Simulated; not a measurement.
# Pt: a trial structure relaxed

Program: an electronic-structure code. Level of theory: DFT PBE, scalar-relativistic, plane waves, PAW. These are calculated values, not measurements.

### 1 The structure to begin with

The structure is orthorhombic, space group Cmce (No. 64). The conventional cell has a = 4.283 Å, b = 7.258 Å, c = 4.288 Å, α = 90.00°, β = 90.00°, γ = 90.00°. Pt (site symmetry m) is surrounded by 7 Pt at 2.31 to 2.65 Å.

As a file:

```cif
data_structure
_symmetry_space_group_name_H-M 'P 1'
_symmetry_Int_Tables_number 1
_cell_length_a 4.2137
_cell_length_b 4.2137
_cell_length_c 4.2883
_cell_angle_alpha 90.000
_cell_angle_beta 90.000
_cell_angle_gamma 118.916
_cell_volume 66.65
loop_
_atom_site_label
_atom_site_type_symbol
_atom_site_fract_x
_atom_site_fract_y
_atom_site_fract_z
_atom_site_occupancy
Pt1 Pt 0.15250 0.84750 0.07850 1
Pt2 Pt 0.65250 0.34750 0.42150 1
Pt3 Pt 0.84750 0.15250 0.92150 1
Pt4 Pt 0.34750 0.65250 0.57850 1
```

(A quick probe on a coarse mesh, which set the mesh and smearing, is not shown.)

### 3 Rough relaxation on the coarse mesh

input.yaml

```yaml
crystal:
  lattice:
    - [2.1412864732, -3.629083475, 0.0]
    - [2.1412864732, 3.629083475, 0.0]
    - [0.0, 0.0, 4.2882694986]
  atoms:
    - { symbol: Pt, position: [0.1525, 0.8475, 0.0785] }
    - { symbol: Pt, position: [0.6525, 0.3475, 0.4215] }
    - { symbol: Pt, position: [0.8475, 0.1525, 0.9215] }
    - { symbol: Pt, position: [0.3475, 0.6525, 0.5785] }
basis:
  ecutwfc: 420
kpoints:
  mp_grid: { grid: [6, 6, 4] }
hamiltonian:
  xc: pbe
scf:
  occupations: { method: gaussian, width: 0.1 }
  lower_state_search: "off"
output:
  forces: true
  stress: true
  eigenvalues: true
relax:
  adjacent_minimum: "off"
  f_tol: 0.04
  max_steps: 70
  cell: { stress_tol: 0.4 }
```

Q: Estimate wall time and peak memory on 1 thread of an Arm CPU, shared host.

About 3.3 min, with a peak of 0.37 GiB.
